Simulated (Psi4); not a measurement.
# SiHF3 (SMILES F[SiH](F)F) at TPSSh/def2-SVPD

What is the vertical ionisation energy of SiHF3 at TPSSh/def2-SVPD? 

The results are computed with Psi4 1.11.

## Step 1: The structure to begin with

SiHF3 has 5 atoms, charge 0, and is taken as a singlet. SMILES: `F[SiH](F)F`. Geometry: relaxed at PBE0-D4/def2-TZVP.

Bond lengths: F1–Si2 1.573 Å, Si2–F3 1.573 Å, Si2–F4 1.573 Å, Si2–H5 1.461 Å. Angles: F1–Si2–F3 108.3°, F1–Si2–F4 108.3°, F3–Si2–F4 108.3°, F1–Si2–H5 110.7°, F3–Si2–H5 110.7°, F4–Si2–H5 110.7°.

## Step 2: Energy and forces at TPSSh/def2-SVPD

Input file job.dat:

```
memory 1.6 GB

molecule {
  0 1
  F
  Si 1 r2
  F 2 r3 1 a3
  F 2 r4 3 a4 1 d4
  H 2 r5 3 a5 4 d5

  r2 = 1.573002
  r3 = 1.572886
  a3 = 108.25026
  r4 = 1.572896
  a4 = 108.25417
  d4 = 117.13177
  r5 = 1.461334
  a5 = 110.66611
  d5 = 121.43487
  symmetry c1
  no_reorient
  no_com
}

set reference rks
set puream true
set e_convergence 1e-09
set d_convergence 1e-08
set scf_type pk
set dft_radial_points 99
set dft_spherical_points 590

E = gradient('tpssh/def2-SVPD')
```

On the command line:

```console
$ psi4 -i job.dat -o job.out -n 1
```

job.out:

```text
[...]
  Running in c1 symmetry.
[...]
  Nuclear repulsion =  188.407849821203115
[...]
  Multiplicity = 1
[...]
  Nalpha       = 21
  Nbeta        = 21
[...]
    Number of basis functions: 101
[...]
   @RKS iter   1:  -589.37574224813397   -2.54270e-01   6.26658e-03 ADIIS/DIIS
[...]
   @RKS iter   9:  -589.50154155666985   -2.50566e-10   9.15665e-09 DIIS
[...]
    Orbital Energies [Eh]
    ---------------------
    Doubly Occupied:
       1A    -66.117173     2A    -24.642897     3A    -24.642851
       4A    -24.642833     5A     -5.342250     6A     -3.695916
       7A     -3.695915     8A     -3.691426     9A     -1.204738
      10A     -1.175938    11A     -1.175907    12A     -0.584329
      13A     -0.511034    14A     -0.511023    15A     -0.496941
      16A     -0.457407    17A     -0.457398    18A     -0.433677
      19A     -0.433658    20A     -0.417382    21A     -0.387318
[...]
  @RKS Final Energy:  -589.50154155666985
   => Energetics <=
    Nuclear Repulsion Energy =            188.4078498212031150
    One-Electron Energy =               -1193.8450992424857304
    Two-Electron Energy =                 463.6309982753274426
    DFT Exchange-Correlation Energy =     -47.6952904107147049
    Empirical Dispersion Energy =           0.0000000000000000
    VV10 Nonlocal Energy =                  0.0000000000000000
    Total Energy =                       -589.5015415566698493
[...]
 Multipole Moments:
 ------------------------------------------------------------------------------------
     Multipole            Electronic (a.u.)      Nuclear  (a.u.)        Total (a.u.)
 ------------------------------------------------------------------------------------
 L = 1.  Multiply by 2.5417464519 to convert [e a0] to [Debye]
 Dipole X            :         -1.3996224            1.8238159            0.4241935
 Dipole Y            :         -0.8555130            1.1147728            0.2592598
 Dipole Z            :         -0.6185058            0.8062488            0.1877430
 Magnitude           :                                                    0.5314162
[...]
  -Total Gradient:
     Atom            X                  Y                   Z
    ------   -----------------  -----------------  -----------------
       1        0.000028223675     0.000020662737     0.031670435812
       2       -0.026373364100    -0.016127384098    -0.011570140908
       3        0.000080186526     0.030202035845    -0.009931769086
       4        0.026898495176    -0.013713398304    -0.009948723437
       5       -0.000653349659    -0.000397371752    -0.000287725303
[...]
```

It took 25 s on 1 thread of Intel Xeon 6975P-C (Granite Rapids), shared host; peak memory 0.71 GiB.

## Step 3: The doublet cation at the same level

Input file f3hsi.json:

```json
{
  "schema_name": "qcschema_input",
  "schema_version": 1,
  "molecule": {
    "schema_name": "qcschema_molecule",
    "schema_version": 2,
    "symbols": ["F", "Si", "F", "F", "H"],
    "geometry": [-0.84489655, -0.15533549, 2.81814857, 0.07691185, 0.00321253, -0.00340151, -1.12835547, 2.42149506, -1.24192801, -0.93711519, -2.38729101, -1.44979788, 2.83345535, 0.11791891, -0.12302117],
    "molecular_charge": 1,
    "molecular_multiplicity": 2,
    "fix_symmetry": "c1",
    "fix_com": true,
    "fix_orientation": true
  },
  "driver": "gradient",
  "model": {
    "method": "tpssh",
    "basis": "def2-SVPD"
  },
  "keywords": {
    "reference": "uks",
    "puream": true,
    "e_convergence": 1e-09,
    "d_convergence": 1e-08,
    "scf_type": "pk",
    "dft_radial_points": 99,
    "dft_spherical_points": 590,
    "maxiter": 200,
    "scf_properties": ["QUADRUPOLE", "MAYER_INDICES", "MULLIKEN_CHARGES"]
  }
}
```

On the command line:

```console
$ psi4 --qcschema f3hsi.json -n 1 --memory 1600MB
```

stdout, shortened:

```text
[...]
  Running in c1 symmetry.
[...]
  Nuclear repulsion =  188.407850502799874
[...]
  Multiplicity = 2
[...]
  Nalpha       = 21
  Nbeta        = 20
[...]
    Number of basis functions: 101
[...]
   @UKS iter   1:  -588.86401698291434    2.57455e-01   5.70577e-03 DIIS/ADIIS
[...]
   @UKS iter  13:  -588.99118858276540   -7.95808e-13   5.84878e-09 DIIS
[...]
   @S^2 Observed:                7.570658400E-01
[...]
  @UKS Final Energy:  -588.99118858276540
   => Energetics <=
    Nuclear Repulsion Energy =            188.4078505027998744
    One-Electron Energy =               -1181.7164843191440013
    Two-Electron Energy =                 451.6444909042647282
    DFT Exchange-Correlation Energy =     -47.3270456706859477
    Empirical Dispersion Energy =           0.0000000000000000
    VV10 Nonlocal Energy =                  0.0000000000000000
    Total Energy =                       -588.9911885827652895
[...]
 Multipole Moments:
 ------------------------------------------------------------------------------------
     Multipole            Electronic (a.u.)      Nuclear  (a.u.)        Total (a.u.)
 ------------------------------------------------------------------------------------
 L = 1.  Multiply by 2.5417464519 to convert [e a0] to [Debye]
 Dipole X            :         23.2990292          -22.2830836            1.0159455
 Dipole Y            :          0.9695499           -0.9272886            0.0422613
 Dipole Z            :         -1.0112937            0.9671618           -0.0441319
 Magnitude           :                                                    1.0177814
 L = 2.  Multiply by 1.3450342976 to convert [e a0^2] to [Debye ang]
 Quadrupole XX       :        -48.1593011           33.8982754          -14.2610257
 Quadrupole XY       :          3.0953393           -2.9375059            0.1578334
[...]
  Mulliken Charges: (a.u.)
   Center  Symbol    Alpha    Beta     Spin     Total
[...]
  -Total Gradient:
     Atom            X                  Y                   Z
    ------   -----------------  -----------------  -----------------
       1       -0.012062913214     0.000605198322    -0.025113806128
       2        0.084298248576     0.003513049379    -0.003723085898
       3       -0.009360848564    -0.023208340650     0.012359983147
       4       -0.011154098080     0.021245965951     0.014290778011
       5       -0.051770018031    -0.002153637823     0.002242452475
[...]
```

The result, in JSON:

```text
{
 "driver": "gradient",
 "model": {
  "method": "tpssh",
  "basis": "def2-SVPD"
 },
 "success": true,
 "return_result": [-0.012062913213997259, 0.0006051983221313992, -0.025113806127895655, 0.08429824857624466, 0.0035130493793331854, -0.003723085897519401, -0.009360848564150676, -0.02320834065023461, 0.012359983147153725, -0.011154098080148334, 0.02124596595070158, 0.014290778010599192, -0.051770018031189385, -0.0021536378230166305, 0.002242452475384105],
 "properties": {
  "calcinfo_nbasis": 101,
  "calcinfo_nmo": 101,
  "calcinfo_nalpha": 21,
  "calcinfo_nbeta": 20,
  "calcinfo_natom": 5,
  "nuclear_repulsion_energy": 188.40785050279987,
  "return_energy": -588.9911885827654,
  "return_gradient": [-0.012062913213997259, 0.0006051983221313992, -0.025113806127895655, 0.08429824857624466, 0.0035130493793331854, -0.003723085897519401, -0.009360848564150676, -0.02320834065023461, 0.012359983147153725, -0.011154098080148334, 0.02124596595070158, 0.014290778010599192, -0.051770018031189385, -0.0021536378230166305, 0.002242452475384105],
  "scf_one_electron_energy": -1181.716484319144,
  "scf_two_electron_energy": 451.6444909042647,
  "scf_xc_energy": -47.32704567068595,
  "scf_dipole_moment": [1.0159455193033864, 0.04226128447856081, -0.04413187950538833],
  "scf_total_energy": -588.9911885827654,
  "scf_total_gradient": [-0.012062913213997259, 0.0006051983221313992, -0.025113806127895655, 0.08429824857624466, 0.0035130493793331854, -0.003723085897519401, -0.009360848564150676, -0.02320834065023461, 0.012359983147153725, -0.011154098080148334, 0.02124596595070158, 0.014290778010599192, -0.051770018031189385, -0.0021536378230166305, 0.002242452475384105],
  "scf_iterations": 13
 }
}
```

It took 42 s on 1 thread of Intel Xeon 6975P-C (Granite Rapids), shared host; peak memory 0.71 GiB.

## Step 4: Results

Level: TPSSh/def2-SVPD.

| quantity | value |
| --- | --- |
| singlet SiHF3: total energy | -589.50154 Eh |
| singlet SiHF3: dipole moment | 1.35 D |
| singlet SiHF3: HOMO energy | -10.54 eV |
| singlet SiHF3: LUMO energy | 0.28 eV |
| singlet SiHF3: HOMO–LUMO gap | 10.82 eV |
| singlet SiHF3: largest force on an atom | 1.697 eV/Å |
| doublet cation: total energy | -588.99119 Eh |
| doublet cation: HOMO energy (highest over α and β) | -18.60 eV |
| doublet cation: LUMO energy (lowest over α and β) | -17.12 eV |
| doublet cation: ⟨S²⟩ | 0.757 |
| doublet cation: largest force on an atom | 4.343 eV/Å |
| vertical ionisation energy (to the doublet cation) | 13.887 eV |

**Reading.** Removing an electron at fixed nuclei costs 13.89 eV (1340 kJ/mol). The largest force (singlet SiHF3) is 1.70 eV/Å: the shape isn't a stationary point for this species at this level. −ε(HOMO) before ionisation, 10.54 eV, is 3.35 eV below this ionisation energy.
